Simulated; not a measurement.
# LiAgHg2: optical response

Aim: for LiAgHg2, relax the cell, tighten the relaxation for response calculations, compute the optical spectrum and estimate band transport.

Computed with an electronic-structure code (DFT LDA, scalar-relativistic, plane waves, PAW, unless a step's input says otherwise).

## 1. The structure to begin with

The structure is tetragonal, space group P4/mmm (No. 123). The conventional cell has a = 3.370 Å, b = 3.370 Å, c = 6.740 Å, α = 90.00°, β = 90.00°, γ = 90.00°. Li (site symmetry 4/mmm) is surrounded by 8 Hg at 2.92 Å. Ag (site symmetry 4/mmm) has 8 Hg at 2.92 Å as nearest neighbours. Hg (site symmetry 4mm) has 4 Li at 2.92 Å and 4 Ag at 2.92 Å as nearest neighbours.

As a file:

```
Li Ag Hg
1.0
     3.37025    0.00000    0.00000
     0.00000    3.37025    0.00000
     0.00000    0.00000    6.74049
Li Ag Hg
1 1 2
Cartesian
  0.0000 0.0000 0.0000
  0.0000 0.0000 3.3702
  1.6851 1.6851 1.6851
  1.6851 1.6851 5.0554
```

This is a trial structure built by rule; it need not be a known or stable form of this composition.

## 2. A first look at the start

input.yaml reads:

```yaml
crystal:
  lattice:
    - [3.3702461825, 0.0, 0.0]
    - [0.0, 3.3702461825, 0.0]
    - [0.0, 0.0, 6.740492365]
  atoms:
    - { symbol: Li, position: [0.0, 0.0, 0.0] }
    - { symbol: Ag, position: [0.0, 0.0, 0.5] }
    - { symbol: Hg, position: [0.5, 0.5, 0.25] }
    - { symbol: Hg, position: [0.5, 0.5, 0.75] }
basis:
  ecutwfc: 420
kpoints:
  mp_grid: { grid: [6, 6, 4] }
hamiltonian:
  xc: lda
scf:
  occupations: { method: gaussian, width: 0.1 }
output:
  forces: true
  stress: true
  eigenvalues: true
```

Standard output (excerpt; [...] marks lines left out):

```text
[...]
SCF converged after 7 iterations
Free energy (F): -34705.506679 eV
[...]
E sigma→0 (E₀):  -34705.504064 eV
Entropy (-TS):   -0.005229 eV (-1.307 meV/atom)
Fermi energy:    13.347083 eV
[...]
--- Forces (eV/Å), atoms counted from 1 ---
  atom   1  Li    -0.00000000     0.00000000     0.00000000
  atom   2  Ag    -0.00000000     0.00000000     0.00000000
  atom   3  Hg     0.00000000     0.00000000    -0.22867103
  atom   4  Hg     0.00000000     0.00000000     0.22867103
[...]
--- Stress (GPa, compression-positive) ---
       -4.913059       0.000000       0.000000
        0.000000      -4.913059       0.000000
        0.000000       0.000000      -4.391581
  P = ⅓ Tr σ = -4.7392 GPa (-47.392 kbar)
--- Band table (eV; the first three rows and the last of 30) ---
[...]
```

Wall time 2.3 s (1 thread of an x86-64 CPU, shared host); peak memory 0.43 GiB.

The probe gives pressure -4.7 GPa, largest force 0.23 eV/Å, gap on this mesh none (metal). By this gap the next run takes a mesh of 12×12×6.

## 3. The relaxation

input.yaml: that of step 2 with these lines changed.

```diff
@@ -13,3 +13,3 @@
 kpoints:
-  mp_grid: { grid: [6, 6, 4] }
+  mp_grid: { grid: [12, 12, 6] }
 hamiltonian:
@@ -22 +22,6 @@
   eigenvalues: true
+relax:
+  adjacent_minimum: "off"
+  f_tol: 0.005
+  max_steps: 80
+  cell: { stress_tol: 0.05 }
```

Standard output:

```text
Warning: RAYON_NUM_THREADS=1 ignored (pool sized by the plan → 1); use --threads N
Engine: dft, x86_64-unknown-linux-gnu
Pseudopotentials: kind: paw
Pseudopotential: Li, paw, valence charge 3, recommended cutoff 420 eV (normal), Li.paw
Pseudopotential: Ag, paw, valence charge 19, recommended cutoff 420 eV (normal), Ag.paw
Pseudopotential: Hg, paw, valence charge 20, recommended cutoff 420 eV (normal), Hg.paw
Functional definition: SPW92
  exchange = slater_x
  correlation = pw_c
Crystal: 4 atoms, lattice volume = 76.562 Å³
Basis set: ecut = 420 eV, 1495 PW (Γ)
Bands: 38, of which v1, the nominal top of the filled ones, is band 31 counted from 1 (30 counted from 0)
Symmetry: 16 space group operations
Space group: P4/mmm (ITA 123), of the structure as read, at distance tolerance 4.2e-5 Å
k-points: 112 of 864
Non-local potential: Li, projectors of the file, l = 0: 3, l = 1: 2, l = 2: 1
Non-local potential: Ag, projectors of the file, l = 0: 3, l = 1: 2, l = 2: 2, l = 3: 1
Non-local potential: Hg, projectors of the file, l = 0: 3, l = 1: 2, l = 2: 2, l = 3: 1
PAW form: soft (Blöchl's): semilocal exchange-correlation on the pseudo side does not see the compensation charge
PAW frozen core: Ag, regenerated for the run's functional, and the local potential with it (the file was generated under x = pbe(κ = 0.804, μ = 0.2195149727645171), c = pbe(β = 0.06672455060314922))
PAW frozen core: Hg, regenerated for the run's functional, and the local potential with it (the file was generated under x = pbe(κ = 0.804, μ = 0.2195149727645171), c = pbe(β = 0.06672455060314922))
PAW one-centre angular grid: Li, 110 points (default); XC on 64 Gauss nodes
PAW one-centre angular grid: Ag, 590 points (default); XC on 64 Gauss nodes
PAW one-centre angular grid: Hg, 590 points (default); XC on 64 Gauss nodes
Initial density: superposition of atomic densities (neutral atoms: chi_scale 0, normalization atom), corrected by the library's trained network
Initial wavefunctions: pseudopotential atomic-orbital guess
Functional: x = slater, c = lda
SCF iter   1: F=—  HF=-34705.545070 eV  |F-HF|=—  |Δ(HF+E_count)|=         —  Δρ=7.57e-3  dr2=3.20e-2  ethr=1.77e-3  ⟨swp⟩=6.2  Hψ=15357  notcnv=0  defer=38
preconditioner: auto → Kerker (q_TF=auto, 2.634 Å⁻¹)  [metal: Δε(μ)=0.051 eV  Ē_g=10.999 eV  σ=0.100 eV  W_gap=0.27  n_scr=16 (ndim 8)  ℏωp=25.5 eV  f_vac=0.000  D(μ)=1.22/eV (n_scr^D=2)]
SCF iter   2: F=—  HF=-34705.533968 eV  |F-HF|=—  |Δ(HF+E_count)|=   1.11e-2  Δρ=3.08e-3  dr2=6.31e-3  ethr=5.15e-5  ⟨swp⟩=2.0  Hψ=7149  notcnv=0  defer=50
SCF iter   3: F=—  HF=-34705.531880 eV  |F-HF|=—  |Δ(HF+E_count)|=   2.09e-3  Δρ=1.06e-3  dr2=1.83e-3  ethr=1.02e-5  ⟨swp⟩=2.6  Hψ=5676  notcnv=0  defer=50
SCF iter   4: F=—  HF=-34705.531557 eV  |F-HF|=—  |Δ(HF+E_count)|=   3.24e-4  Δρ=3.40e-4  dr2=5.74e-4  ethr=2.95e-6  ⟨swp⟩=1.5  Hψ=4115  notcnv=0  defer=50
SCF iter   5: F=—  HF=-34705.531425 eV  |F-HF|=—  |Δ(HF+E_count)|=   1.32e-4  Δρ=1.64e-4  dr2=4.81e-5  ethr=9.26e-7  ⟨swp⟩=1.7  Hψ=4162  notcnv=0  defer=50
SCF iter   6: F=—  HF=-34705.531421 eV  |F-HF|=—  |Δ(HF+E_count)|=   3.91e-6  Δρ=5.13e-5  dr2=1.69e-6  ethr=7.76e-8  ⟨swp⟩=2.2  Hψ=6255  notcnv=0  defer=50
SCF iter   7: F=—  HF=-34705.531420 eV  |F-HF|=—  |Δ(HF+E_count)|=   3.26e-7  Δρ=1.54e-5  dr2=2.21e-7  ethr=2.72e-9  ⟨swp⟩=2.0  Hψ=6499  notcnv=0  defer=50
SCF iter   8: F=-34705.531420 eV  HF=-34705.531420 eV  |F-HF|=6.65e-9  |Δ(HF+E_count)|=   2.86e-8  Δρ=3.60e-6  dr2=1.41e-8  ethr=1.61e-10  ⟨swp⟩=8.4  Hψ=16646  notcnv=0
SCF 1 converged in 8 iterations: F = -34705.531420 eV  dr2 = 1.41e-8
relax step   1: F+E_penalty+E_count = -34705.53142035 eV  Δ(F+E_penalty+E_count) = +0.000e0 eV  max|allowed force component| = 1.338e-1 eV/Å  Δτ_max = 0.0000 Å  P = -5.111 GPa  Ω = 76.562 Å³  (8 SCF iters, dr2 threshold 1.00e-7 eV, accepted)
Crystal: 4 atoms, lattice volume = 67.146 Å³
Basis set: ecut = 420 eV, 1309 PW (Γ)
Initial density: handed on by an earlier stage of this run
Initial wavefunctions: those handed on with the density
iter 1 solved again at ethr=3.06e-4 eV; its pass at ethr=3.10e-3 eV (dr2=1.90e-1 eV) is discarded
SCF iter   1: F=—  HF=-34705.750237 eV  |F-HF|=—  |Δ(HF+E_count)|=         —  Δρ=1.16e-2  dr2=1.94e-1  ethr=3.06e-4  ⟨swp⟩=1.6  Hψ=19692  notcnv=0
preconditioner: auto → Kerker (q_TF=auto, 2.692 Å⁻¹)  [metal: Δε(μ)=0.069 eV  Ē_g=11.713 eV  σ=0.100 eV  W_gap=0.36  n_scr=16 (ndim 8)  ℏωp=27.2 eV  f_vac=0.000  D(μ)=1.14/eV (n_scr^D=2)]
SCF iter   2: F=—  HF=-34705.716121 eV  |F-HF|=—  |Δ(HF+E_count)|=   3.41e-2  Δρ=6.37e-3  dr2=7.49e-2  ethr=3.06e-4  ⟨swp⟩=1.1  Hψ=4265  notcnv=0
SCF iter   3: F=—  HF=-34705.698076 eV  |F-HF|=—  |Δ(HF+E_count)|=   1.80e-2  Δρ=2.30e-3  dr2=1.59e-2  ethr=1.21e-4  ⟨swp⟩=1.7  Hψ=4651  notcnv=0
SCF iter   4: F=—  HF=-34705.694749 eV  |F-HF|=—  |Δ(HF+E_count)|=   3.33e-3  Δρ=1.11e-3  dr2=2.22e-3  ethr=2.57e-5  ⟨swp⟩=1.3  Hψ=4739  notcnv=0  defer=2
SCF iter   5: F=—  HF=-34705.694177 eV  |F-HF|=—  |Δ(HF+E_count)|=   5.72e-4  Δρ=4.06e-4  dr2=2.41e-4  ethr=3.58e-6  ⟨swp⟩=2.1  Hψ=5379  notcnv=0  defer=3
SCF iter   6: F=—  HF=-34705.694143 eV  |F-HF|=—  |Δ(HF+E_count)|=   3.46e-5  Δρ=1.08e-4  dr2=5.74e-6  ethr=3.89e-7  ⟨swp⟩=2.3  Hψ=5843  notcnv=0  defer=3
SCF iter   7: F=—  HF=-34705.694142 eV  |F-HF|=—  |Δ(HF+E_count)|=   8.50e-7  Δρ=3.08e-5  dr2=6.20e-7  ethr=9.26e-9  ⟨swp⟩=2.0  Hψ=7131  notcnv=0  defer=3
SCF iter   8: F=-34705.694142 eV  HF=-34705.694142 eV  |F-HF|=1.74e-9  |Δ(HF+E_count)|=   1.13e-7  Δρ=5.17e-6  dr2=1.39e-8  ethr=6.45e-10  ⟨swp⟩=7.5  Hψ=17063  notcnv=0
SCF 2 converged in 8 iterations: F = -34705.694142 eV  dr2 = 1.39e-8
relax step   2: F+E_penalty+E_count = -34705.69414155 eV  Δ(F+E_penalty+E_count) = -1.627e-1 eV  max|allowed force component| = 1.620e-1 eV/Å  Δτ_max = 0.0931 Å  P = +1.925 GPa  Ω = 67.146 Å³  energy of the carried Pulay correction = +1.786e-3 eV  (8 SCF iters, dr2 threshold 4.00e-7 eV, accepted)
Crystal: 4 atoms, lattice volume = 68.839 Å³
Basis set: ecut = 420 eV, 1373 PW (Γ)
iter 1 solved again at ethr=2.63e-5 eV; its pass at ethr=3.10e-3 eV (dr2=1.63e-2 eV) is discarded
SCF iter   1: F=—  HF=-34705.707392 eV  |F-HF|=—  |Δ(HF+E_count)|=         —  Δρ=2.62e-3  dr2=1.71e-2  ethr=2.63e-5  ⟨swp⟩=1.5  Hψ=19309  notcnv=0
preconditioner: auto → Kerker (q_TF=auto, 2.681 Å⁻¹)  [metal: Δε(μ)=0.078 eV  Ē_g=11.743 eV  σ=0.100 eV  W_gap=0.42  n_scr=16 (ndim 8)  ℏωp=26.9 eV  f_vac=0.000  D(μ)=1.04/eV (n_scr^D=2)]
SCF iter   2: F=—  HF=-34705.705229 eV  |F-HF|=—  |Δ(HF+E_count)|=   2.16e-3  Δρ=1.40e-3  dr2=7.14e-3  ethr=2.63e-5  ⟨swp⟩=1.0  Hψ=4256  notcnv=0
SCF iter   3: F=—  HF=-34705.703899 eV  |F-HF|=—  |Δ(HF+E_count)|=   1.33e-3  Δρ=5.51e-4  dr2=1.25e-3  ethr=1.15e-5  ⟨swp⟩=1.5  Hψ=4339  notcnv=0
SCF iter   4: F=—  HF=-34705.703668 eV  |F-HF|=—  |Δ(HF+E_count)|=   2.31e-4  Δρ=2.90e-4  dr2=1.12e-4  ethr=2.01e-6  ⟨swp⟩=2.0  Hψ=5129  notcnv=0
SCF iter   5: F=—  HF=-34705.703621 eV  |F-HF|=—  |Δ(HF+E_count)|=   4.67e-5  Δρ=9.13e-5  dr2=1.20e-5  ethr=1.80e-7  ⟨swp⟩=2.2  Hψ=5373  notcnv=0
SCF iter   6: F=-34705.703618 eV  HF=-34705.703619 eV  |F-HF|=1.28e-7  |Δ(HF+E_count)|=   2.66e-6  Δρ=2.26e-5  dr2=3.29e-7  ethr=6.45e-10  ⟨swp⟩=4.4  Hψ=18320  notcnv=0
SCF 3 converged in 6 iterations: F = -34705.703618 eV  dr2 = 3.29e-7
relax step   3: F+E_penalty+E_count = -34705.70361848 eV  Δ(F+E_penalty+E_count) = -9.477e-3 eV  max|allowed force component| = 3.153e-2 eV/Å  Δτ_max = 0.0168 Å  P = -0.381 GPa  Ω = 68.839 Å³  energy of the carried Pulay correction = +1.448e-3 eV  (6 SCF iters, dr2 threshold 4.00e-7 eV, accepted)
Crystal: 4 atoms, lattice volume = 68.552 Å³
Basis set: ecut = 420 eV, 1365 PW (Γ)
iter 1 solved again at ethr=6.36e-7 eV; its pass at ethr=3.10e-3 eV (dr2=3.94e-4 eV) is discarded
SCF iter   1: F=—  HF=-34705.704229 eV  |F-HF|=—  |Δ(HF+E_count)|=         —  Δρ=4.30e-4  dr2=4.50e-4  ethr=6.36e-7  ⟨swp⟩=2.0  Hψ=18129  notcnv=0
preconditioner: auto → none  [insulator: Δε(μ)=0.096 eV  Ē_g=11.731 eV  σ=0.100 eV  W_gap=0.50  n_scr=16 (ndim 8)  ℏωp=26.9 eV  f_vac=0.000  D(μ)=1.06/eV (n_scr^D=2)  ε∞_Penn≈6.3]
SCF iter   2: F=—  HF=-34705.704162 eV  |F-HF|=—  |Δ(HF+E_count)|=   6.71e-5  Δρ=2.38e-4  dr2=1.28e-4  ethr=6.36e-7  ⟨swp⟩=2.0  Hψ=6201  notcnv=0
SCF iter   3: F=—  HF=-34705.704133 eV  |F-HF|=—  |Δ(HF+E_count)|=   2.96e-5  Δρ=8.34e-5  dr2=6.24e-6  ethr=2.07e-7  ⟨swp⟩=2.0  Hψ=6126  notcnv=0
SCF iter   4: F=—  HF=-34705.704131 eV  |F-HF|=—  |Δ(HF+E_count)|=   1.69e-6  Δρ=3.02e-5  dr2=4.11e-7  ethr=1.01e-8  ⟨swp⟩=1.8  Hψ=4683  notcnv=0
iter 5 did not close the SCF: its close was put off for the readings that it lacked (scf_convergence_deferred on its scf_iter line)
SCF iter   5: F=-34705.704131 eV  HF=-34705.704131 eV  |F-HF|=1.21e-9  |Δ(HF+E_count)|=   1.24e-7  Δρ=4.81e-6  dr2=6.09e-9  ethr=6.62e-10  ⟨swp⟩=2.3  Hψ=6326  notcnv=0
SCF iter   6: F=-34705.704131 eV  HF=-34705.704131 eV  |F-HF|=8.73e-11  |Δ(HF+E_count)|=  7.13e-10  Δρ=7.51e-7  dr2=1.79e-10  ethr=9.82e-12  ⟨swp⟩=1.1  Hψ=12123  notcnv=0
SCF 4 converged in 6 iterations: F = -34705.704131 eV  dr2 = 1.79e-10
relax step   4: F+E_penalty+E_count = -34705.70413080 eV  Δ(F+E_penalty+E_count) = -5.123e-4 eV  max|allowed force component| = 1.785e-3 eV/Å  Δτ_max = 0.0026 Å  P = -0.022 GPa  Ω = 68.552 Å³  energy of the carried Pulay correction = +1.504e-3 eV  (6 SCF iters, dr2 threshold 3.98e-7 eV, accepted)
Initial wavefunctions: pseudopotential atomic-orbital guess (no wavefunctions were taken with the density)
iter 1 solved again at ethr=2.22e-8 eV; its pass at ethr=3.10e-3 eV (dr2=1.38e-5 eV) is discarded
SCF iter   1: F=—  HF=-34705.702458 eV  |F-HF|=—  |Δ(HF+E_count)|=         —  Δρ=2.23e-4  dr2=5.26e-6  ethr=2.22e-8  ⟨swp⟩=3.5  Hψ=26177  notcnv=0
preconditioner: auto → Kerker (q_TF=auto, 2.683 Å⁻¹)  [metal: Δε(μ)=0.094 eV  Ē_g=11.738 eV  σ=0.100 eV  W_gap=0.49  n_scr=16 (ndim 8)  ℏωp=26.9 eV  f_vac=0.000  D(μ)=1.06/eV (n_scr^D=2)]
SCF iter   2: F=—  HF=-34705.702451 eV  |F-HF|=—  |Δ(HF+E_count)|=   7.25e-6  Δρ=1.13e-4  dr2=1.29e-6  ethr=8.48e-9  ⟨swp⟩=2.6  Hψ=7803  notcnv=0
SCF iter   3: F=—  HF=-34705.702451 eV  |F-HF|=—  |Δ(HF+E_count)|=   8.55e-8  Δρ=2.17e-5  dr2=7.56e-8  ethr=2.08e-9  ⟨swp⟩=3.0  Hψ=7581  notcnv=0
SCF iter   4: F=—  HF=-34705.702451 eV  |F-HF|=—  |Δ(HF+E_count)|=   7.70e-9  Δρ=2.55e-6  dr2=3.11e-9  ethr=1.22e-10  ⟨swp⟩=2.0  Hψ=6587  notcnv=0
SCF iter   5: F=—  HF=-34705.702451 eV  |F-HF|=—  |Δ(HF+E_count)|=  1.46e-11  Δρ=8.47e-7  dr2=3.66e-10  ethr=5.02e-12  ⟨swp⟩=2.8  Hψ=7236  notcnv=0
SCF iter   6: F=—  HF=-34705.702451 eV  |F-HF|=—  |Δ(HF+E_count)|=  8.73e-11  Δρ=1.51e-7  dr2=5.79e-11  ethr=1.00e-12  ⟨swp⟩=1.4  Hψ=5572  notcnv=0
SCF iter   7: F=-34705.702451 eV  HF=-34705.702451 eV  |F-HF|=1.46e-11  |Δ(HF+E_count)|=  1.46e-11  Δρ=6.40e-8  dr2=1.08e-11  ethr=1.00e-12  ⟨swp⟩=3.8  Hψ=11978  notcnv=0
SCF 5 converged in 7 iterations: F = -34705.702451 eV  dr2 = 1.08e-11
relax step   5: F+E_penalty+E_count = -34705.70245100 eV  Δ(F+E_penalty+E_count) = +1.680e-3 eV  max|allowed force component| = 1.613e-3 eV/Å  Δτ_max = 0.0000 Å  P = -0.019 GPa  Ω = 68.552 Å³  stress off target by 2.57e-2 GPa  SCF on the basis re-selected at this cell (its energy is not comparable with the rows above)  (7 SCF iters)
basis re-selected at this cell: Δ(F+E_penalty+E_count) = +1.680e-3 eV, ΔP = +0.002 GPa vs the last step (what re-selecting the basis moved, of the pressure what is left beyond the Pulay correction that the steps carried, after the strain that the cell walked since its last selection, with what the two solves' SCF thresholds leave and, on support functions, any second-order correction that the steps lacked; it is no measure of the basis error at this ecutwfc). The dense FFT grid was sized anew with the basis: this SCF ran on 24×24×45 points, the steps before it on 24×24×48, so part of this shift can come from that change (see relax.cell in the input reference). This SCF's stress stands 2.57e-2 GPa from its target on what of the cell is left free (relax.cell.stress_tol is 5.00e-2 GPa) and its largest allowed force component is 1.61e-3 eV/Å (relax.f_tol is 5.00e-3 eV/Å): within both
SCF converged after 7 iterations
Free energy (F): -34705.702451 eV
Harris-Foulkes:  -34705.702451 eV  (|F-HF|=1.46e-11)
Internal energy: -34705.697170 eV  (E = F + TS)
E sigma→0 (E₀):  -34705.699810 eV
Entropy (-TS):   -0.005281 eV (-1.320 meV/atom)
Fermi energy:    15.438974 eV
--- Per-component energies (eV) ---
  E_band       = -1097.158124
  E_kinetic    = 1761.340899
  E_local      = -7868.802350  (includes V_loc(G=0)·N_el)
  E_nonlocal   = 211.170173
  E_hartree    = 3446.729151
  E_xc         = -635.557330
  E_vxc        = -776.805272  (∫ρ·V_xc dr)
  E_paw        = -23097.455745  (= ΣΔE_a)
  E_vpaw       = -1317.522062  (= ΣTr[D̂ρ^β])
  E_aug_tail   = 0.001971  (compensation charges beyond the density's cutoff)
  E_ewald      = -8525.000930
  E_core_change = 1.876993  (= ΣΔE_core)
  E_smearing   = -0.005281  (= −TS)
  E_closure    = 0.000000  (closes the sum)
  Σ components = -34705.702451   (vs F -34705.702451, Δ=0.00e0)
--- Forces (eV/Å), atoms counted from 1 ---
  atom   1  Li     0.00000000     0.00000000     0.00000000
  atom   2  Ag     0.00000000     0.00000000     0.00000000
  atom   3  Hg     0.00000000     0.00000000     0.00161261
  atom   4  Hg     0.00000000     0.00000000    -0.00161261
  max |Σ_I F_I| component: 1.10e-29 eV/Å
--- Stress (GPa, compression-positive) ---
       -0.025732       0.000000       0.000000
        0.000000      -0.025732       0.000000
        0.000000       0.000000      -0.006879
  P = ⅓ Tr σ = -0.0194 GPa (-0.194 kbar)
--- Band table (eV; the first three rows and the last of 112) ---
  k-point 0: bands = ["-100.0973", "-100.0967", "-76.6835", "-48.3887", "-48.3700", "-48.3700", "-48.3679", "-48.3679", "-48.3626", "-40.2430", "-40.2192", "-40.2192", "-29.7660", "6.0797", "7.0892", "7.1570", "7.3360", "7.5059", "8.1052", "8.1052", "8.4648", "8.4648", "8.4862", "8.6759", "10.1686", "10.3347", "10.7909", "11.1274", "11.1274", "11.3437", "12.5503", "20.4833", "20.4833", "20.9586", "25.6784", "25.6784", "25.6941", "25.7435"]
  k-point 1: bands = ["-100.0973", "-100.0967", "-76.6835", "-48.3878", "-48.3699", "-48.3699", "-48.3680", "-48.3680", "-48.3635", "-40.2430", "-40.2192", "-40.2192", "-29.7660", "6.1819", "7.1412", "7.1748", "7.3011", "7.4844", "8.1066", "8.1066", "8.4708", "8.4708", "8.4943", "8.6669", "9.5148", "10.3390", "10.8800", "11.1079", "11.1079", "11.3447", "13.3142", "20.1462", "20.6782", "20.6782", "24.6075", "24.6075", "25.7122", "25.7474"]
  k-point 2: bands = ["-100.0973", "-100.0967", "-76.6835", "-48.3860", "-48.3697", "-48.3697", "-48.3682", "-48.3682", "-48.3653", "-40.2430", "-40.2192", "-40.2192", "-29.7660", "6.4334", "7.2123", "7.2205", "7.3259", "7.4315", "8.1092", "8.1092", "8.4830", "8.4830", "8.5136", "8.5599", "8.6457", "10.3476", "10.9163", "11.0691", "11.0691", "11.3469", "14.8324", "18.4671", "21.2344", "21.2344", "23.3149", "23.3149", "25.7222", "25.7552"]
  k-point 111: bands = ["-100.0966", "-100.0961", "-76.6817", "-48.3842", "-48.3842", "-48.3828", "-48.3828", "-48.3824", "-48.3642", "-40.2400", "-40.2372", "-40.2372", "-29.7585", "7.1709", "7.4006", "7.4006", "7.4133", "7.9379", "7.9379", "8.0421", "8.0742", "9.1334", "9.1530", "10.0407", "10.4073", "10.4073", "11.2721", "11.6378", "13.8695", "15.6712", "15.6712", "16.2568", "16.3056", "16.3056", "18.8197", "21.0791", "22.2902", "23.6742"]
--- Relaxed structure (4 steps of the walk, 4 accepted, 1 SCFs on fresh bases) ---
  F+E_penalty+E_count = -34705.70245100 eV   max|allowed force component| = 1.613e-3 eV/Å   (the final SCF, on the basis selected at the relaxed cell)
  cell:  # Å, volume = 68.5517 Å³
    - [3.2610580207741604, -1.9107645123358462e-33, 0.0]
    - [-1.9107645123358462e-33, 3.2610580207741604, 0.0]
    - [0.0, 0.0, 6.4461607494728295]
  atoms:
    - { symbol: Li, position: [4.382425086898494e-34, -2.277188268006779e-34, 1.2867928498698088e-19] }
    - { symbol: Ag, position: [9.105823270460045e-34, 2.3111600147487817e-34, 0.5000000000000001] }
    - { symbol: Hg, position: [0.5000000000000001, 0.5000000000000001, 0.2340906568998189] }
    - { symbol: Hg, position: [0.5000000000000001, 0.5000000000000001, 0.7659093431001813] }
```

It took 43 s on 1 thread of an x86-64 CPU, shared host; peak memory 0.58 GiB.

Relaxation path:

| step | E - E(step 1) (eV/cell) | largest force component (eV/Å) | pressure (GPa) | volume (Å³) |
| --- | --- | --- | --- | --- |
| 1 | 0.0000 | 0.1338 | -5.11 | 76.56 |
| 2 | -0.1627 | 0.1620 | 1.92 | 67.15 |
| 3 | -0.1722 | 0.0315 | -0.38 | 68.84 |
| 4 | -0.1727 | 0.0018 | -0.02 | 68.55 |
| 5 | -0.1710 | 0.0016 | -0.02 | 68.55 |

Step 1 is the start. Step 5 repeats the geometry before it on a plane-wave basis chosen anew for that cell, so its energy need not be comparable with the rows above.

|  | before | after | change |
| --- | --- | --- | --- |
| a (Å) | 3.370 | 3.261 | -3.2 % |
| b (Å) | 3.370 | 3.261 | -3.2 % |
| c (Å) | 6.740 | 6.446 | -4.4 % |
| volume (Å³/atom) | 19.14 | 17.14 | -10.5 % |
| shortest distance (Å) | 2.919 | 2.756 | -5.6 % |
| space group (0.01 Å) | P4/mmm | P4/mmm | same |

The run keeps the 16 symmetry operations of the start, so it could not have lowered the symmetry.

(Continued in part 2 of 4.)
